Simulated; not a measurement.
# NbBr4: a Nb atom hops into a vacancy

One Nb atom is taken out of a 2×1×1 supercell of NbBr4. How high is the barrier for its neighbour Nb10, 3.13 Å away, to move into the hole? The program relaxes both ends, then the band.

All numbers below are computed with an electronic-structure code (DFT PBE, plane waves, PAW, scalar-relativistic, no spin polarisation).

### Step 1. Starting point

The cell holds 19 atoms (Br16Nb3): a = 14.233 Å, b = 7.131 Å, c = 7.342 Å, α = 107.76°, β = 61.01°, γ = 119.93°.

The empty site lies at (0.04, 5.56, 0.01) Å, and Nb10 starts at (-0.01, 8.69, -0.04) Å. All atoms were shaken by about 0.02 Å to break the symmetry.

Structure file:

```xyz
19
Lattice="0.0000 14.2330 0.0000 4.0876 -3.5582 4.6351 4.4456 3.5582 -4.6351" Properties=species:S:1:pos:R:3 pbc="T T T"
Nb   -0.0230    1.5350   -0.0151
Br    4.6924    3.5552   -2.6074
Br    3.7894    3.5618    2.6273
Br    6.1328    1.8405    0.2535
Br    2.3817    1.8711   -0.2320
Br    2.3740    5.2027   -0.2462
Br    6.1291    5.2299    0.2860
Br    4.6293    7.1330   -2.8265
Br    3.9416    0.0198    2.8332
Nb   -0.0074    8.6923   -0.0445
Nb   -0.0050   12.7199    0.0164
Br    4.7224   10.6401   -2.6040
Br    3.8439   10.6561    2.6317
Br    6.1420    9.0040    0.2553
Br    2.3895    9.0357   -0.2510
Br    2.3785   12.3787   -0.2623
Br    6.1360   12.3457    0.2328
Br    4.6192   14.2386   -2.8242
Br    3.9393    7.1091    2.8516
```

### Step 2. Nudged elastic band

crystal.atoms is the first end and neb.final_atoms the second, which differs in Nb10 alone.

File input.yaml:

```yaml
crystal:
  lattice:
    - [0.0, 14.232972, 0.0]
    - [4.087583, -3.558243, 4.635075]
    - [4.445641, 3.558243, -4.635075]
  atoms:
    - { symbol: Nb, position: [0.10703482, -0.00438916, -0.00113704] }
    - { symbol: Br, position: [0.10915094, 0.25682085, 0.81936247] }
    - { symbol: Br, position: [0.39195616, 0.73938251, 0.17255739] }
    - { symbol: Br, position: [0.14298448, 0.74718195, 0.69249468] }
    - { symbol: Br, position: [0.11894762, 0.25302242, 0.30308395] }
    - { symbol: Br, position: [0.35225972, 0.25053872, 0.30365216] }
    - { symbol: Br, position: [0.38287264, 0.75040114, 0.68870642] }
    - { symbol: Br, position: [0.34870668, 0.22480361, 0.83461298] }
    - { symbol: Br, position: [0.15420776, 0.7803606, 0.16910452] }
    - { symbol: Nb, position: [0.60831705, -0.00586581, 0.00372858] }
    - { symbol: Nb, position: [0.8945739, 0.00125181, -0.00228108] }
    - { symbol: Br, position: [0.60711579, 0.26072134, 0.82252255] }
    - { symbol: Br, position: [0.89063745, 0.74625928, 0.17848438] }
    - { symbol: Br, position: [0.64638391, 0.74846581, 0.69339201] }
    - { symbol: Br, position: [0.62130422, 0.25181067, 0.30596968] }
    - { symbol: Br, position: [0.85557454, 0.24925311, 0.30584692] }
    - { symbol: Br, position: [0.87996199, 0.74524533, 0.69501072] }
    - { symbol: Br, position: [0.84806839, 0.22388061, 0.83318331] }
    - { symbol: Br, position: [0.65328646, 0.78216022, 0.16693818] }
kpoints:
  mp_grid: { grid: [2, 2, 2] }
magnetization:
  spin_polarized: false
scf:
  occupations: { method: cold, width: 0.15 }
hamiltonian:
  pseudopotentials: { kind: paw }
  xc: pbe
basis:
  ecutwfc: 420
neb:
  images: 3
  relax_end_points: true
  climbing: true
  f_tol: 0.05
  max_iterations: 40
  order_check: false
  final_atoms:
    - { symbol: Nb, position: [0.10703482, -0.00438916, -0.00113704] }
    - { symbol: Br, position: [0.10915094, 0.25682085, 0.81936247] }
    - { symbol: Br, position: [0.39195616, 0.73938251, 0.17255739] }
    - { symbol: Br, position: [0.14298448, 0.74718195, 0.69249468] }
    - { symbol: Br, position: [0.11894762, 0.25302242, 0.30308395] }
    - { symbol: Br, position: [0.35225972, 0.25053872, 0.30365216] }
    - { symbol: Br, position: [0.38287264, 0.75040114, 0.68870642] }
    - { symbol: Br, position: [0.34870668, 0.22480361, 0.83461298] }
    - { symbol: Br, position: [0.15420776, 0.7803606, 0.16910452] }
    - { symbol: Nb, position: [0.39111149, 0.00555729, 0.00359879] }
    - { symbol: Nb, position: [0.8945739, 0.00125181, -0.00228108] }
    - { symbol: Br, position: [0.60711579, 0.26072134, 0.82252255] }
    - { symbol: Br, position: [0.89063745, 0.74625928, 0.17848438] }
    - { symbol: Br, position: [0.64638391, 0.74846581, 0.69339201] }
    - { symbol: Br, position: [0.62130422, 0.25181067, 0.30596968] }
    - { symbol: Br, position: [0.85557454, 0.24925311, 0.30584692] }
    - { symbol: Br, position: [0.87996199, 0.74524533, 0.69501072] }
    - { symbol: Br, position: [0.84806839, 0.22388061, 0.83318331] }
    - { symbol: Br, position: [0.65328646, 0.78216022, 0.16693818] }
```

The run is started by

```bash
> dft run input.yaml --threads 4 --pin off --max-ram 8192MiB --backend cpu --events-out ev --progress --plain --runs-dir out
```

Log (excerpt; [...] marks lines left out):

```text
Warning: neb: disabling space-group detection — the band's intermediate images generally break the endpoint symmetry, so no spatial operation reduces the k-mesh or symmetrises the density, except that a semilocal band can use its path's symmetry ahead of convergence; time reversal is [...]
Warning: RAYON_NUM_THREADS=4 ignored (pool sized by the plan → 4); use --threads N
[...]
Pseudopotentials: kind: paw
Pseudopotential: Nb, paw, valence charge 13, recommended cutoff 420 eV (normal), Nb.paw
Pseudopotential: Br, paw, valence charge 7, recommended cutoff 420 eV (normal), Br.paw
Functional definition: PBE
[...]
parallel-image band execution: 3 concurrent image workers
NEB image 0
Crystal: 19 atoms, lattice volume = 562.944 Å³
Basis set: ecut = 420 eV, 11003 PW (Γ), exchange–correlation on 192×96×100 points (8 copies of the dense FFT grid, shifted against one another)
Bands: 95, of which v1, the nominal top of the filled ones, is band 76 counted from 1 (75 counted from 0)
Symmetry: 1 space group operations
k-points: 8
[...]
SCF iter   1: F=—  HF=-58199.094441 eV  |F-HF|=—  |Δ(HF+E_count)|=         —  Δρ=9.89e-3  dr2=2.59e0  ethr=1.77e-3  ⟨swp⟩=10.2  Hψ=3886  notcnv=0
[...]
SCF iter  15: F=-58198.856965 eV  HF=-58198.856965 eV  |F-HF|=6.44e-8  |Δ(HF+E_count)|=   2.56e-8  S|Δr|=    0.00e0  Δρ=2.13e-6  dr2=7.69e-8  ethr=6.62e-11  ⟨swp⟩=3.4  Hψ=2603  notcnv=0
[...]
NSCF: frozen V_eff on 8 k-points
NEB image 4
[...]
NSCF: frozen V_eff on 8 k-points
NEB end point (image 0): max|allowed force component| = 2.210e0 eV/Å (the criterion of neb.relax_end_points is 1.000e-2)
NEB end point (image 4): max|allowed force component| = 2.341e0 eV/Å (the criterion of neb.relax_end_points is 1.000e-2)
NEB image 0, for its relaxation
[...]
NEB image 0, for its relaxation
[...]
NEB image 0, for its relaxation
[...]
NEB image 0, for its relaxation
[...]
NEB image 0, for its relaxation
[...]
NEB image 0, for its relaxation
[...]
NEB image 0, for its relaxation
[...]
[...]
```

### Step 3. The output, continued

The log, continued (excerpt; [...] marks lines left out):

```text
NEB image 0, for its relaxation
[...]
WARN: NEB end point (image 4): the path dips 0.100313 eV below it before the top, so the barrier from the dip is that much higher. The path crosses a lower well, or the end point is a saddle point, which neb.relax_end_points tests for
WARN: NEB: the barrier is in doubt: the path turns back at the climbing image. Check it with more images (neb.images), a lower neb.f_tol or relaxed end points
[...]
NEB image 0, for its relaxation
[...]
WARN: NEB end point (image 4): the path dips 0.100313 eV below it before the top, so the barrier from the dip is that much higher. The path crosses a lower well, or the end point is a saddle point, which neb.relax_end_points tests for
WARN: NEB: the barrier is in doubt: the path turns back at the climbing image. Check it with more images (neb.images), a lower neb.f_tol or relaxed end points
[...]
NEB image 0, for its relaxation
[...]
WARN: NEB end point (image 4): the path dips 0.100313 eV below it before the top, so the barrier from the dip is that much higher. The path crosses a lower well, or the end point is a saddle point, which neb.relax_end_points tests for
WARN: NEB: the barrier is in doubt: the path turns back at the climbing image. Check it with more images (neb.images), a lower neb.f_tol or relaxed end points
[...]
NEB image 0, for its relaxation
[...]
WARN: NEB end point (image 4): the path dips 0.100313 eV below it before the top, so the barrier from the dip is that much higher. The path crosses a lower well, or the end point is a saddle point, which neb.relax_end_points tests for
WARN: NEB: the barrier is in doubt: the path turns back at the climbing image. Check it with more images (neb.images), a lower neb.f_tol or relaxed end points
[...]
NEB image 0, for its relaxation
[...]
WARN: NEB end point (image 4): the path dips 0.100313 eV below it before the top, so the barrier from the dip is that much higher. The path crosses a lower well, or the end point is a saddle point, which neb.relax_end_points tests for
WARN: NEB: the barrier is in doubt: the path turns back at the climbing image. Check it with more images (neb.images), a lower neb.f_tol or relaxed end points
[...]
NEB image 0, for its relaxation
[...]
WARN: NEB end point (image 4): the path dips 0.100313 eV below it before the top, so the barrier from the dip is that much higher. The path crosses a lower well, or the end point is a saddle point, which neb.relax_end_points tests for
WARN: NEB: the barrier is in doubt: the path turns back at the climbing image. Check it with more images (neb.images), a lower neb.f_tol or relaxed end points
[...]
NEB image 0, for its relaxation
[...]
WARN: NEB end point (image 4): the path dips 0.100313 eV below it before the top, so the barrier from the dip is that much higher. The path crosses a lower well, or the end point is a saddle point, which neb.relax_end_points tests for
WARN: NEB: the barrier is in doubt: the path turns back at the climbing image. Check it with more images (neb.images), a lower neb.f_tol or relaxed end points
[...]
NEB image 0
[...]
WARN: NEB end point (image 4): the path dips 0.100313 eV below it before the top, so the barrier from the dip is that much higher. The path crosses a lower well, or the end point is a saddle point, which neb.relax_end_points tests for
WARN: NEB: the barrier is in doubt: the path turns back at the climbing image. Check it with more images (neb.images), a lower neb.f_tol or relaxed end points
[...]
NSCF: frozen V_eff on 8 k-points
NEB end point (image 0): relaxed in 161 SCF iterations, 2.628233 eV lower, largest move of an atom 0.756 Å; not tested for a saddle point
NEB image 4, for its relaxation
[...]
WARN: NEB end point (image 4): the path dips 0.100313 eV below it before the top, so the barrier from the dip is that much higher. The path crosses a lower well, or the end point is a saddle point, which neb.relax_end_points tests for
WARN: NEB: the barrier is in doubt: the path turns back at the climbing image. Check it with more images (neb.images), a lower neb.f_tol or relaxed end points
[...]
NEB image 4, for its relaxation
[...]
WARN: NEB end point (image 4): the path dips 0.100313 eV below it before the top, so the barrier from the dip is that much higher. The path crosses a lower well, or the end point is a saddle point, which neb.relax_end_points tests for
WARN: NEB: the barrier is in doubt: the path turns back at the climbing image. Check it with more images (neb.images), a lower neb.f_tol or relaxed end points
[...]
NEB image 4, for its relaxation
[...]
WARN: NEB end point (image 4): the path dips 0.100313 eV below it before the top, so the barrier from the dip is that much higher. The path crosses a lower well, or the end point is a saddle point, which neb.relax_end_points tests for
WARN: NEB: the barrier is in doubt: the path turns back at the climbing image. Check it with more images (neb.images), a lower neb.f_tol or relaxed end points
[...]
NEB image 4, for its relaxation
[...]
WARN: NEB end point (image 4): the path dips 0.100313 eV below it before the top, so the barrier from the dip is that much higher. The path crosses a lower well, or the end point is a saddle point, which neb.relax_end_points tests for
WARN: NEB: the barrier is in doubt: the path turns back at the climbing image. Check it with more images (neb.images), a lower neb.f_tol or relaxed end points
[...]
NEB image 4, for its relaxation
[...]
WARN: NEB end point (image 4): the path dips 0.100313 eV below it before the top, so the barrier from the dip is that much higher. The path crosses a lower well, or the end point is a saddle point, which neb.relax_end_points tests for
WARN: NEB: the barrier is in doubt: the path turns back at the climbing image. Check it with more images (neb.images), a lower neb.f_tol or relaxed end points
[...]
NEB image 4, for its relaxation
[...]
WARN: NEB end point (image 4): the path dips 0.100313 eV below it before the top, so the barrier from the dip is that much higher. The path crosses a lower well, or the end point is a saddle point, which neb.relax_end_points tests for
WARN: NEB: the barrier is in doubt: the path turns back at the climbing image. Check it with more images (neb.images), a lower neb.f_tol or relaxed end points
[...]
WARN: NEB end point (image 4): the path dips 0.100313 eV below it before the top, so the barrier from the dip is that much higher. The path crosses a lower well, or the end point is a saddle point, which neb.relax_end_points tests for
WARN: NEB: the barrier is in doubt: the path turns back at the climbing image. Check it with more images (neb.images), a lower neb.f_tol or relaxed end points
[...]
    - { symbol: Br, position: [0.4268937089825396, 0.8163238315732417, 0.6881192083995569] }
    - { symbol: Br, position: [0.34041772958873995, 0.2036895565458009, 0.9024988382427779] }
    - { symbol: Br, position: [0.1243614485782462, 0.7223672758981172, 0.19303987808298995] }
    - { symbol: Nb, position: [0.5679311188819834, -0.03959568129211567, -0.06207878558187221] }
    - { symbol: Nb, position: [0.869659470527813, 0.0015234165281585825, -0.02154061303928692] }
    - { symbol: Br, position: [0.621179279863043, 0.2683167528140692, 0.7692056038721429] }
    - { symbol: Br, position: [0.8925904251954371, 0.7535304696890557, 0.15387271841512679] }
    - { symbol: Br, position: [0.6533548805813555, 0.738410706307648, 0.6389912292787014] }
    - { symbol: Br, position: [0.5829503022479656, 0.21754573455876944, 0.25162358811672003] }
    - { symbol: Br, position: [0.8514023489488806, 0.23924832175925947, 0.30657621936949864] }
    - { symbol: Br, position: [0.8979695568437306, 0.7382145905552762, 0.6698275812966396] }
    - { symbol: Br, position: [0.8453596077779385, 0.223788467403914, 0.8168387218867741] }
    - { symbol: Br, position: [0.6466340000367864, 0.7778540160081029, 0.11687507417592297] }
```

Run time: 26 min. Hardware: 4 threads of Arm Neoverse V1, shared host; peak memory 2.3 GiB.

### Step 4. The band, image by image

The 3 inner images lie between the fixed ends 0 and 4. Energy is taken from image 0, and the path length is the program's own coordinate along the band.

| image | path (Å) | energy (eV) | Br6–Br7 (Å) | Br14–Br15 (Å) | Nb10 x y z (Å) | band force (eV/Å) |
| --- | --- | --- | --- | --- | --- | --- |
| 0 | 0.000 | 0.0000 | 2.32 | 3.73 | 0.01 8.67 0.10 | - |
| 1* | 2.120 | 0.6519 | 2.45 | 3.94 | -0.44 8.00 0.10 | 0.045 |
| 2 | 4.784 | -0.1004 | 4.26 | 3.80 | -0.38 7.06 0.20 | 0.018 |
| 3 | 7.448 | 0.2070 | 4.05 | 2.76 | -0.74 7.03 -0.22 | 0.043 |
| 4 | 10.112 | 0.0000 | 3.73 | 2.32 | -0.01 5.56 -0.09 | - |

The star marks the climbing image.

image, energy (eV) and a bar:
```
        0      0.000 ####
        1      0.652 ##############################
        2     -0.100 
        3      0.207 ############
        4      0.000 ####
```

The top of the band by iteration:

```
iteration  highest image above image 0 (eV)  largest band force (eV/Å)
        1                           18.7487                     35.263
        4                            1.5457                      3.130
        7                            1.1331                      1.927
       10                            0.6206                      0.658
       13                            0.7540                      0.926
       16                            0.7383                      0.389
       19                            0.6907                      0.203
       22                            0.6651                      0.169
       25                            0.6566                      0.191
       28                            0.6560                      0.104
       31                            0.6519                      0.045
```

Positions of all images (Å):

```xyz
19
Lattice="0.000 14.233 0.000 4.088 -3.558 4.635 4.446 3.558 -4.635" Properties=species:S:1:pos:R:3 pbc="T T T" image=0 dE=0.0000
Nb   -0.013    1.980   -0.093
Br    4.703    3.588   -2.812
Br    3.856    3.362    3.038
Br    6.096    1.713    0.326
Br    2.429    1.702   -0.360
Br    3.110    5.289   -0.098
Br    5.416    5.356    0.113
Br    4.671    7.290   -3.032
Br    3.823   -0.040    2.676
Nb    0.007    8.671    0.100
Nb   -0.003   12.444    0.004
Br    4.705   10.692   -2.669
Br    3.823   10.636    2.735
Br    6.098    8.949    0.368
Br    2.431    8.938   -0.319
Br    2.440   12.436   -0.336
Br    6.087   12.450    0.343
Br    4.704   14.249   -2.729
Br    3.824    7.063    2.821
19
Lattice="0.000 14.233 0.000 4.088 -3.558 4.635 4.446 3.558 -4.635" Properties=species:S:1:pos:R:3 pbc="T T T" image=1 dE=0.6519
Nb    0.017    2.036   -0.256
Br    4.653    3.647   -2.910
Br    3.627    3.365    2.568
Br    6.126    1.912    0.286
Br    2.455    1.698   -0.500
Br    4.086    5.744   -0.199
Br    6.396    5.620    0.594
Br    4.845    7.332   -3.239
Br    3.811   -0.113    2.453
Nb   -0.438    8.003    0.104
Nb   -0.090   12.296    0.107
Br    4.516   10.624   -2.322
Br    3.764   10.570    2.779
Br    5.859    8.945    0.461
Br    2.008    8.418   -0.158
Br    2.341   12.358   -0.312
Br    5.995   12.537    0.317
Br    4.546   14.142   -2.749
Br    3.699    6.852    3.064
19
Lattice="0.000 14.233 0.000 4.088 -3.558 4.635 4.446 3.558 -4.635" Properties=species:S:1:pos:R:3 pbc="T T T" image=2 dE=-0.1004
Nb    0.038    2.078   -0.141
Br    4.740    3.612   -3.005
Br    3.741    3.543    2.367
Br    6.124    1.803    0.190
Br    2.495    1.893   -0.491
Br    2.086    5.724   -0.203
Br    6.399    5.369    0.278
Br    4.728    6.960   -2.764
Br    3.865   -0.050    2.560
Nb   -0.378    7.059    0.197
Nb    0.070   12.231   -0.059
Br    4.632   10.285   -2.058
Br    3.933   10.678    2.789
Br    6.576    8.849    0.553
Br    1.799    8.607    0.037
Br    2.521   12.463   -0.389
Br    6.157   12.480    0.277
Br    4.809   14.428   -2.704
Br    3.891    7.191    2.668
19
Lattice="0.000 14.233 0.000 4.088 -3.558 4.635 4.446 3.558 -4.635" Properties=species:S:1:pos:R:3 pbc="T T T" image=3 dE=0.2070
Nb    0.004    1.933   -0.086
Br    4.672    3.613   -2.737
Br    3.503    3.933    2.029
Br    6.088    1.710    0.293
Br    2.466    1.728   -0.281
Br    1.553    5.928   -0.596
Br    6.130    5.325    0.048
Br    4.622    7.144   -2.976
Br    3.910   -0.158    2.641
Nb   -0.739    7.027   -0.217
Nb    0.172   12.140    0.319
Br    4.569   11.009   -2.615
Br    3.961   10.468    2.957
Br    6.016    8.782    0.101
Br    3.410    7.871    0.006
Br    2.599   12.468   -0.027
Br    6.233   12.317    0.422
Br    4.794   14.294   -2.386
Br    4.277    6.884    3.221
19
Lattice="0.000 14.233 0.000 4.088 -3.558 4.635 4.446 3.558 -4.635" Properties=species:S:1:pos:R:3 pbc="T T T" image=4 dE=0.0000
Nb   -0.001    1.788    0.007
Br    4.707    3.596   -2.725
Br    3.826    3.541    2.679
Br    6.089    1.797    0.345
Br    2.442    1.782   -0.332
Br    2.432    5.282   -0.357
Br    6.098    5.297    0.330
Br    4.703    7.169   -2.810
Br    3.825   -0.016    2.740
Nb   -0.010    5.562   -0.089
Nb    0.009   12.252    0.103
Br    4.675   10.872   -3.029
Br    3.828   10.643    2.823
Br    5.418    8.944    0.108
Br    3.112    8.869   -0.097
Br    2.434   12.516   -0.316
Br    6.100   12.531    0.371
Br    4.706   14.271   -2.666
Br    3.857    6.941    3.042
```

### Step 5. Summary of results

```
                    quantity                                                                   value
      relaxation of the ends  2.628 eV lower, moves up to 0.76 Å; 2.579 eV lower, moves up to 0.76 Å
            barrier forwards                                                                 0.65 eV
           barrier backwards                                                                 0.65 eV
second end relative to first                                                                0.000 eV
               highest image                                                   1 of 0 to 4, climbing
             band iterations                                                                      31
```

In words: The top lies 0.65 eV above the first end, or 25 kT at room temperature. Both ends agree in energy to 1 meV. The band dips to -0.10 eV at image 2, below both ends, so a lower minimum lies on the way, and the climb from that dip is 0.75 eV. The input switches the test of curvatures off, so the top was not shown to be a first-order saddle. The program warns about the band near its top, so the barrier is in doubt. The cell of 19 atoms is small, so the barrier is not converged with size. The k-mesh is coarse.
